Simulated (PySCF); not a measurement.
**C₃H₈GeO: core binding energies at several levels of theory**

How much do the core binding energies of C₃H₈GeO (`C[C@H]([GeH3])C=O`) depend on the level of theory, and what does each level cost?

The runs use PySCF 2.14.0, with density-fitted response routines of our own; the level of theory stands in each step. All values are computed, except where a source is named. Atoms count from 0, in the outputs and in this text.

**1. The molecule as given**

13 atoms, charge 0, multiplicity 1; geometry from: GFN2-xTB. The atoms were then displaced at random by about 0.01 Å, so the start is not that level's minimum.

Bonds of the start (Å): C0–C1 1.53, C1–Ge2 1.98, C1–C3 1.48, C3–O4 1.17, C0–H5 1.12, C0–H6 1.07, C0–H7 1.07, C1–H8 1.08, Ge2–H9 1.50, Ge2–H10 1.49, Ge2–H11 1.51, C3–H12 1.17.

**2. Relaxing the molecule at PBE0-D3(BJ)/def2-SVP**

What the job is given:

```
{"job": {"xc": "PBE0", "basis": "def2-SVP", "d3": "d3bj", "grid": 1, "shake": 0.01, "kind": "geom"}, "charge": 0, "multiplicity": 1}
C     -0.990760    -1.201660    -0.054310
C     -0.284870     0.110370    -0.409330
Ge     1.652330     0.133790     0.012140
C     -0.809850     1.295770     0.297750
O     -0.152230     2.137210     0.781560
H     -2.076440    -1.097030    -0.296800
H     -0.579630    -2.009790    -0.619640
H     -0.891960    -1.389300     0.997910
H     -0.410290     0.313820    -1.459400
H      2.297100    -1.097560    -0.554180
H      2.341250     1.319620    -0.560330
H      1.886540     0.104460     1.501250
H     -1.975370     1.363410     0.353050
```

Run with:

```
$ OMP_NUM_THREADS=1 python probes_run.py task.json out
```

This one command runs all jobs of the session in turn.

Output:

```text
step   0  E = -2270.44724933  max force = 0.065431
step   1  E = -2270.45511388  max force = 0.015472
step   2  E = -2270.45500013  max force = 0.013249
step   3  E = -2270.45589544  max force = 0.006682
step   4  E = -2270.45594613  max force = 0.005088
step   5  E = -2270.45606482  max force = 0.001733
step   6  E = -2270.45610411  max force = 0.000706
step   7  E = -2270.45612027  max force = 0.000937
step   8  E = -2270.45614013  max force = 0.000689
step   9  E = -2270.45614684  max force = 0.001011
step  10  E = -2270.45615135  max force = 0.000997
step  11  E = -2270.45615554  max force = 0.000642
step  12  E = -2270.45615602  max force = 0.000314
optimisation converged
```

Run time: 1.9 min. Hardware: 1 thread of Arm Neoverse V1, shared host; peak memory 0.54 GiB.

Along the way: (the energy doesn't fall at every step)

```
step  energy from step 0 (eV)  largest force component (eV/Å)
   0                   0.0000                          3.3646
   1                  -0.2140                          0.7956
   2                  -0.2109                          0.6813
   3                  -0.2353                          0.3436
   4                  -0.2367                          0.2616
   5                  -0.2399                          0.0891
   6                  -0.2410                          0.0363
   7                  -0.2414                          0.0482
   8                  -0.2419                          0.0354
   9                  -0.2421                          0.0520
  10                  -0.2422                          0.0513
  11                  -0.2424                          0.0330
  12                  -0.2424                          0.0161
```

Distances of close pairs at the start and the end, largest changes first:

```
   bond  before (Å)  after (Å)  change (Å)
Ge2–H10       1.486      1.535      +0.049
 C3–H12       1.169      1.124      -0.045
 Ge2–H9       1.501      1.543      +0.043
  C1–H8       1.077      1.108      +0.031
  C0–H6       1.069      1.099      +0.031
  C3–O4       1.172      1.203      +0.031
Ge2–H11       1.508      1.537      +0.029
  C0–H7       1.073      1.102      +0.028
```

The final coordinates are the input of the step that follows.

```
                         at the end point                value
  point group (found at 0.08 Å tolerance)                   C1
rotational constants (GHz, main isotopes)  4.080, 2.389, 1.605
                        dipole moment (D)                 2.70
```

**3. X-ray photoelectron lines: SCAN, X2C**

What the job is given:

```
{"job": {"kind": "xps"}, "charge": 0, "multiplicity": 1}
C     -0.931073    -1.196752    -0.087384
C     -0.274588     0.157016    -0.347982
Ge     1.680785     0.184564    -0.042683
C     -0.929814     1.264511     0.429380
O     -0.349702     2.184271     0.944108
H     -2.023382    -1.150431    -0.234092
H     -0.538847    -1.966449    -0.767153
H     -0.751061    -1.541442     0.943260
H     -0.423921     0.425225    -1.412454
H      2.269648    -1.060892    -0.738685
H      2.319516     1.443936    -0.644631
H      1.968664     0.096179     1.464491
H     -2.048353     1.188351     0.506847
```

Method: delta-SCF UKS SCAN, pcX-2 on the ionised atom, pcseg-1 elsewhere, spin-free X2C.

Output:

```text
ground state, core basis on atom 0 (C), 154 functions
  cycle   1  E = -2288.16396469  |g| = 7.22e-01
  cycle   2  E = -2287.66838641  |g| = 1.67e+00
  cycle   3  E = -2288.26056058  |g| = 2.56e-01
  cycle   4  E = -2288.27459708  |g| = 8.29e-02
  cycle   5  E = -2288.27636358  |g| = 1.77e-02
  cycle   6  E = -2288.27643198  |g| = 6.55e-03
  cycle   7  E = -2288.27644411  |g| = 1.30e-03
  cycle   8  E = -2288.27644355  |g| = 4.44e-04
  E(ground) = -2288.41765011 Eh
hole in C 1s of atom 0
  cycle   1  E = -2277.01551732  |g| = 1.50e+00
  cycle   2  E = -2276.16601282  |g| = 1.92e+00
  cycle   3  E = -2277.44351579  |g| = 5.62e-01
  cycle   4  E = -2277.42880414  |g| = 6.02e-01
  cycle   5  E = -2277.57477382  |g| = 8.45e-02
  cycle   6  E = -2277.57746233  |g| = 2.72e-02
  cycle   7  E = -2277.57783875  |g| = 6.05e-03
  cycle   8  E = -2277.57785794  |g| = 2.96e-03
  cycle   9  E = -2277.57786111  |g| = 1.21e-03
  cycle  10  E = -2277.57786531  |g| = 6.10e-04
  cycle  11  E = -2277.57786343  |g| = 2.11e-04
  E(ion) = -2277.71812152 Eh   <S^2> = 0.7679   hole on atom = 1.000   binding energy = 291.149 eV
ground state, core basis on atom 1 (C), 154 functions
  cycle   1  E = -2288.27810841  |g| = 5.93e-02
  cycle   2  E = -2288.27805686  |g| = 2.54e-02
  cycle   3  E = -2288.27810320  |g| = 2.12e-02
  cycle   4  E = -2288.27821273  |g| = 3.79e-03
  cycle   5  E = -2288.27821383  |g| = 1.07e-03
  cycle   6  E = -2288.27821682  |g| = 2.13e-04
  E(ground) = -2288.42001674 Eh
hole in C 1s of atom 1
  cycle   1  E = -2277.00688609  |g| = 1.52e+00
  cycle   2  E = -2275.67346786  |g| = 2.26e+00
  cycle   3  E = -2277.40279424  |g| = 6.79e-01
  cycle   4  E = -2277.43471236  |g| = 6.26e-01
  cycle   5  E = -2277.59087973  |g| = 7.90e-02
  cycle   6  E = -2277.59325007  |g| = 1.51e-02
  cycle   7  E = -2277.59335786  |g| = 7.14e-03
  cycle   8  E = -2277.59338811  |g| = 2.01e-03
  cycle   9  E = -2277.59339367  |g| = 1.07e-03
  cycle  10  E = -2277.59339426  |g| = 4.99e-04
  E(ion) = -2277.73414567 Eh   <S^2> = 0.7706   hole on atom = 1.000   binding energy = 290.777 eV
ground state, core basis on atom 3 (C), 154 functions
  cycle   1  E = -2288.28134621  |g| = 5.72e-02
  cycle   2  E = -2288.28133396  |g| = 1.48e-02
  cycle   3  E = -2288.28127189  |g| = 2.24e-02
  cycle   4  E = -2288.28138356  |g| = 6.92e-03
  cycle   5  E = -2288.28139135  |g| = 8.35e-04
  cycle   6  E = -2288.28139290  |g| = 2.32e-04
  E(ground) = -2288.42299807 Eh
hole in C 1s of atom 3
  cycle   1  E = -2276.93904334  |g| = 1.50e+00
  cycle   2  E = -2274.56076843  |g| = 2.34e+00
  cycle   3  E = -2277.20217207  |g| = 6.93e-01
  cycle   4  E = -2277.31492686  |g| = 6.58e-01
  cycle   5  E = -2277.46078565  |g| = 2.69e-01
  cycle   6  E = -2277.49109060  |g| = 7.64e-02
  cycle   7  E = -2277.49398143  |g| = 2.30e-02
  cycle   8  E = -2277.49434308  |g| = 9.01e-03
  cycle   9  E = -2277.49447758  |g| = 6.18e-03
  cycle  10  E = -2277.49460874  |g| = 4.45e-03
  cycle  11  E = -2277.49470170  |g| = 2.52e-03
  cycle  12  E = -2277.49471586  |g| = 1.25e-03
  cycle  13  E = -2277.49471639  |g| = 6.73e-04
  cycle  14  E = -2277.49471808  |g| = 4.15e-04
  E(ion) = -2277.63485252 Eh   <S^2> = 0.8399   hole on atom = 1.000   binding energy = 293.560 eV
ground state, core basis on atom 4 (O), 154 functions
  cycle   1  E = -2288.30518699  |g| = 9.55e-02
  cycle   2  E = -2288.30427058  |g| = 7.61e-02
  cycle   3  E = -2288.30396461  |g| = 8.64e-02
  cycle   4  E = -2288.30536889  |g| = 8.07e-03
  cycle   5  E = -2288.30538387  |g| = 5.84e-04
  cycle   6  E = -2288.30538565  |g| = 2.48e-04
  E(ground) = -2288.44482660 Eh
hole in O 1s of atom 4
  cycle   1  E = -2267.69641832  |g| = 2.22e+00
  cycle   2  E = -2266.43394939  |g| = 2.39e+00
  cycle   3  E = -2268.24973311  |g| = 6.83e-01
  cycle   4  E = -2268.43431535  |g| = 4.37e-01
  cycle   5  E = -2268.52212549  |g| = 1.09e-01
  cycle   6  E = -2268.52751776  |g| = 5.18e-02
  cycle   7  E = -2268.52897861  |g| = 9.81e-03
  cycle   8  E = -2268.52902352  |g| = 3.54e-03
  cycle   9  E = -2268.52903457  |g| = 1.15e-03
  cycle  10  E = -2268.52903629  |g| = 4.80e-04
  E(ion) = -2268.66946443 Eh   <S^2> = 0.7666   hole on atom = 1.000   binding energy = 538.115 eV
```

Run time: 35 s. Hardware: 1 thread of Arm Neoverse V1, shared host; peak memory 0.55 GiB.

Binding energies by hole, beside the orbital energy of the ground state; the difference holds orbital relaxation and, for a density functional, its self-interaction error:

```
     hole  stands for                           environment  ΔSCF (eV)  −ε (eV)   ⟨S²⟩
C1s on C0          C0                         methyl carbon     291.15    274.1  0.768
C1s on C1          C1  sp3 CH bonded to Ge, α to a carbonyl     290.78    274.3  0.771
C1s on C3          C3              aldehyde carbonyl carbon     293.56    276.3  0.840
O1s on O4          O4                       aldehyde oxygen     538.12    516.8  0.767
```

**4. Core-electron binding energies: B3LYP, X2C**

Settings changed since step 3:

```diff
@@ -1,2 +1,2 @@
-{"job": {"kind": "xps"}, "charge": 0, "multiplicity": 1}
+{"job": {"kind": "xps", "xc": "B3LYP"}, "charge": 0, "multiplicity": 1}
 C     -0.931073    -1.196752    -0.087384
```

With the program's defaults for keys left out, this is: delta-SCF UKS B3LYP, pcX-2 on the ionised atom, pcseg-1 elsewhere, spin-free X2C.

Output:

```text
ground state, core basis on atom 0 (C), 154 functions
  cycle   1  E = -2288.33715373  |g| = 7.62e-01
  cycle   2  E = -2287.88977853  |g| = 1.67e+00
  cycle   3  E = -2288.45256369  |g| = 1.70e-01
  cycle   4  E = -2288.45846069  |g| = 7.70e-02
  cycle   5  E = -2288.45990470  |g| = 1.18e-02
  cycle   6  E = -2288.45993408  |g| = 4.18e-03
  cycle   7  E = -2288.45993836  |g| = 9.46e-04
  cycle   8  E = -2288.45993887  |g| = 3.15e-04
  E(ground) = -2288.46403895 Eh
hole in C 1s of atom 0
  cycle   1  E = -2277.20290190  |g| = 1.51e+00
  cycle   2  E = -2276.66344587  |g| = 1.74e+00
  cycle   3  E = -2277.70332652  |g| = 3.62e-01
  cycle   4  E = -2277.70238896  |g| = 3.74e-01
  cycle   5  E = -2277.75592101  |g| = 4.20e-02
  cycle   6  E = -2277.75664783  |g| = 1.14e-02
  cycle   7  E = -2277.75671694  |g| = 2.26e-03
  cycle   8  E = -2277.75672082  |g| = 1.01e-03
  cycle   9  E = -2277.75672328  |g| = 5.29e-04
  cycle  10  E = -2277.75672254  |g| = 2.11e-04
  E(ion) = -2277.76088049 Eh   <S^2> = 0.7600   hole on atom = 1.000   binding energy = 291.248 eV
ground state, core basis on atom 1 (C), 154 functions
  cycle   1  E = -2288.46094330  |g| = 4.21e-02
  cycle   2  E = -2288.46089568  |g| = 1.94e-02
  cycle   3  E = -2288.46089218  |g| = 2.02e-02
  cycle   4  E = -2288.46098172  |g| = 5.61e-03
  cycle   5  E = -2288.46098657  |g| = 3.11e-04
  E(ground) = -2288.46533977 Eh
hole in C 1s of atom 1
  cycle   1  E = -2277.19596225  |g| = 1.53e+00
  cycle   2  E = -2276.18144973  |g| = 2.10e+00
  cycle   3  E = -2277.66291319  |g| = 5.30e-01
  cycle   4  E = -2277.68250609  |g| = 4.90e-01
  cycle   5  E = -2277.77297961  |g| = 4.88e-02
  cycle   6  E = -2277.77398007  |g| = 9.97e-03
  cycle   7  E = -2277.77403039  |g| = 2.67e-03
  cycle   8  E = -2277.77403425  |g| = 9.12e-04
  cycle   9  E = -2277.77403489  |g| = 4.59e-04
  E(ion) = -2277.77833286 Eh   <S^2> = 0.7609   hole on atom = 1.000   binding energy = 290.808 eV
ground state, core basis on atom 3 (C), 154 functions
  cycle   1  E = -2288.46448953  |g| = 4.87e-02
  cycle   2  E = -2288.46427046  |g| = 4.34e-02
  cycle   3  E = -2288.46451513  |g| = 2.61e-02
  cycle   4  E = -2288.46462956  |g| = 9.00e-03
  cycle   5  E = -2288.46464211  |g| = 8.21e-04
  cycle   6  E = -2288.46464199  |g| = 1.28e-04
  E(ground) = -2288.46888260 Eh
hole in C 1s of atom 3
  cycle   1  E = -2277.12484821  |g| = 1.51e+00
  cycle   2  E = -2274.91237865  |g| = 2.27e+00
  cycle   3  E = -2277.41974922  |g| = 6.46e-01
  cycle   4  E = -2277.56338471  |g| = 5.28e-01
  cycle   5  E = -2277.65483900  |g| = 1.87e-01
  cycle   6  E = -2277.66791248  |g| = 5.49e-02
  cycle   7  E = -2277.66935977  |g| = 1.24e-02
  cycle   8  E = -2277.66947149  |g| = 4.27e-03
  cycle   9  E = -2277.66950748  |g| = 2.53e-03
  cycle  10  E = -2277.66953536  |g| = 1.34e-03
  cycle  11  E = -2277.66954365  |g| = 6.55e-04
  cycle  12  E = -2277.66954351  |g| = 2.31e-04
  E(ion) = -2277.67376187 Eh   <S^2> = 0.7790   hole on atom = 1.000   binding energy = 293.750 eV
ground state, core basis on atom 4 (O), 154 functions
  cycle   1  E = -2288.48757652  |g| = 7.25e-02
  cycle   2  E = -2288.48664294  |g| = 8.09e-02
  cycle   3  E = -2288.48747961  |g| = 4.27e-02
  cycle   4  E = -2288.48780589  |g| = 1.54e-03
  cycle   5  E = -2288.48780704  |g| = 4.20e-04
  E(ground) = -2288.49208608 Eh
hole in O 1s of atom 4
  cycle   1  E = -2267.89002335  |g| = 2.23e+00
  cycle   2  E = -2267.17515688  |g| = 2.30e+00
  cycle   3  E = -2268.58868140  |g| = 5.08e-01
  cycle   4  E = -2268.63783416  |g| = 3.79e-01
  cycle   5  E = -2268.71561374  |g| = 5.43e-02
  cycle   6  E = -2268.71693112  |g| = 8.88e-03
  cycle   7  E = -2268.71696904  |g| = 4.14e-03
  cycle   8  E = -2268.71697940  |g| = 9.00e-04
  cycle   9  E = -2268.71697944  |g| = 3.71e-04
  E(ion) = -2268.72122414 Eh   <S^2> = 0.7591   hole on atom = 1.000   binding energy = 537.993 eV
```

Wall time 43 s (1 thread of Arm Neoverse V1, shared host); peak memory 0.62 GiB.

Binding energies by hole, beside the orbital energy of the ground state; the difference holds orbital relaxation and, for a density functional, its self-interaction error:

```
     hole  stands for                           environment  ΔSCF (eV)  −ε (eV)   ⟨S²⟩
C1s on C0          C0                         methyl carbon     291.25    277.4  0.760
C1s on C1          C1  sp3 CH bonded to Ge, α to a carbonyl     290.81    277.6  0.761
C1s on C3          C3              aldehyde carbonyl carbon     293.75    279.7  0.779
O1s on O4          O4                       aldehyde oxygen     537.99    521.1  0.759
```

**5. X-ray photoelectron lines: PBE0, X2C**

Settings changed since step 4:

```diff
@@ -1,2 +1,2 @@
-{"job": {"kind": "xps", "xc": "B3LYP"}, "charge": 0, "multiplicity": 1}
+{"job": {"kind": "xps", "xc": "PBE0"}, "charge": 0, "multiplicity": 1}
 C     -0.931073    -1.196752    -0.087384
```

Method: delta-SCF UKS PBE0, pcX-2 on the ionised atom, pcseg-1 elsewhere, spin-free X2C.

Output:

```text
ground state, core basis on atom 0 (C), 154 functions
  cycle   1  E = -2287.80217684  |g| = 7.10e-01
  cycle   2  E = -2287.46933192  |g| = 1.48e+00
  cycle   3  E = -2287.90517471  |g| = 1.30e-01
  cycle   4  E = -2287.90858329  |g| = 6.07e-02
  cycle   5  E = -2287.90948587  |g| = 8.61e-03
  cycle   6  E = -2287.90950345  |g| = 3.18e-03
  cycle   7  E = -2287.90950494  |g| = 7.40e-04
  cycle   8  E = -2287.90950401  |g| = 2.31e-04
  E(ground) = -2287.91288107 Eh
hole in C 1s of atom 0
  cycle   1  E = -2276.67390786  |g| = 1.51e+00
  cycle   2  E = -2276.29186322  |g| = 1.61e+00
  cycle   3  E = -2277.18327919  |g| = 3.26e-01
  cycle   4  E = -2277.19190574  |g| = 3.00e-01
  cycle   5  E = -2277.22624185  |g| = 3.54e-02
  cycle   6  E = -2277.22676399  |g| = 8.78e-03
  cycle   7  E = -2277.22680910  |g| = 2.14e-03
  cycle   8  E = -2277.22681393  |g| = 9.51e-04
  cycle   9  E = -2277.22681400  |g| = 4.06e-04
  E(ion) = -2277.23024423 Eh   <S^2> = 0.7630   hole on atom = 1.000   binding energy = 290.689 eV
ground state, core basis on atom 1 (C), 154 functions
  cycle   1  E = -2287.91172058  |g| = 5.85e-02
  cycle   2  E = -2287.91169600  |g| = 1.79e-02
  cycle   3  E = -2287.91166669  |g| = 2.15e-02
  cycle   4  E = -2287.91176617  |g| = 4.97e-03
  cycle   5  E = -2287.91177110  |g| = 2.75e-04
  E(ground) = -2287.91539285 Eh
hole in C 1s of atom 1
  cycle   1  E = -2276.66516907  |g| = 1.53e+00
  cycle   2  E = -2275.85841549  |g| = 1.95e+00
  cycle   3  E = -2277.14672014  |g| = 4.89e-01
  cycle   4  E = -2277.17465993  |g| = 4.21e-01
  cycle   5  E = -2277.24137121  |g| = 4.25e-02
  cycle   6  E = -2277.24213933  |g| = 8.00e-03
  cycle   7  E = -2277.24217450  |g| = 2.38e-03
  cycle   8  E = -2277.24217936  |g| = 9.33e-04
  cycle   9  E = -2277.24218060  |g| = 4.49e-04
  E(ion) = -2277.24574886 Eh   <S^2> = 0.7645   hole on atom = 1.000   binding energy = 290.336 eV
ground state, core basis on atom 3 (C), 154 functions
  cycle   1  E = -2287.91457289  |g| = 6.34e-02
  cycle   2  E = -2287.91444380  |g| = 3.76e-02
  cycle   3  E = -2287.91455459  |g| = 3.07e-02
  cycle   4  E = -2287.91471898  |g| = 8.77e-03
  cycle   5  E = -2287.91473727  |g| = 6.59e-04
  cycle   6  E = -2287.91473714  |g| = 1.02e-04
  E(ground) = -2287.91824815 Eh
hole in C 1s of atom 3
  cycle   1  E = -2276.59695186  |g| = 1.51e+00
  cycle   2  E = -2274.54361165  |g| = 2.17e+00
  cycle   3  E = -2276.89508855  |g| = 6.37e-01
  cycle   4  E = -2277.05722765  |g| = 4.65e-01
  cycle   5  E = -2277.12718663  |g| = 1.78e-01
  cycle   6  E = -2277.13934745  |g| = 4.60e-02
  cycle   7  E = -2277.14038186  |g| = 1.20e-02
  cycle   8  E = -2277.14051436  |g| = 5.42e-03
  cycle   9  E = -2277.14059176  |g| = 3.55e-03
  cycle  10  E = -2277.14066447  |g| = 1.69e-03
  cycle  11  E = -2277.14067945  |g| = 7.74e-04
  cycle  12  E = -2277.14068187  |g| = 3.10e-04
  E(ion) = -2277.14417437 Eh   <S^2> = 0.7969   hole on atom = 1.000   binding energy = 293.177 eV
ground state, core basis on atom 4 (O), 154 functions
  cycle   1  E = -2287.93758457  |g| = 9.43e-02
  cycle   2  E = -2287.93678426  |g| = 7.59e-02
  cycle   3  E = -2287.93715395  |g| = 6.12e-02
  cycle   4  E = -2287.93782903  |g| = 1.28e-03
  cycle   5  E = -2287.93782945  |g| = 4.39e-04
  E(ground) = -2287.94135322 Eh
hole in O 1s of atom 4
  cycle   1  E = -2267.35709969  |g| = 2.23e+00
  cycle   2  E = -2266.87724444  |g| = 2.16e+00
  cycle   3  E = -2268.09542484  |g| = 4.42e-01
  cycle   4  E = -2268.13652573  |g| = 3.01e-01
  cycle   5  E = -2268.18576185  |g| = 4.41e-02
  cycle   6  E = -2268.18656932  |g| = 7.18e-03
  cycle   7  E = -2268.18659298  |g| = 3.25e-03
  cycle   8  E = -2268.18659984  |g| = 7.53e-04
  cycle   9  E = -2268.18660023  |g| = 3.20e-04
  E(ion) = -2268.19007431 Eh   <S^2> = 0.7607   hole on atom = 1.000   binding energy = 537.460 eV
```

It took 43 s on 1 thread of Arm Neoverse V1, shared host; peak memory 0.7 GiB.

Binding energies by hole, beside the orbital energy of the ground state; the difference holds orbital relaxation and, for a density functional, its self-interaction error:

```
     hole  stands for                           environment  ΔSCF (eV)  −ε (eV)   ⟨S²⟩
C1s on C0          C0                         methyl carbon     290.69    278.8  0.763
C1s on C1          C1  sp3 CH bonded to Ge, α to a carbonyl     290.34    279.1  0.764
C1s on C3          C3              aldehyde carbonyl carbon     293.18    281.0  0.797
O1s on O4          O4                       aldehyde oxygen     537.46    523.2  0.761
```

[end of part 1 of 3]
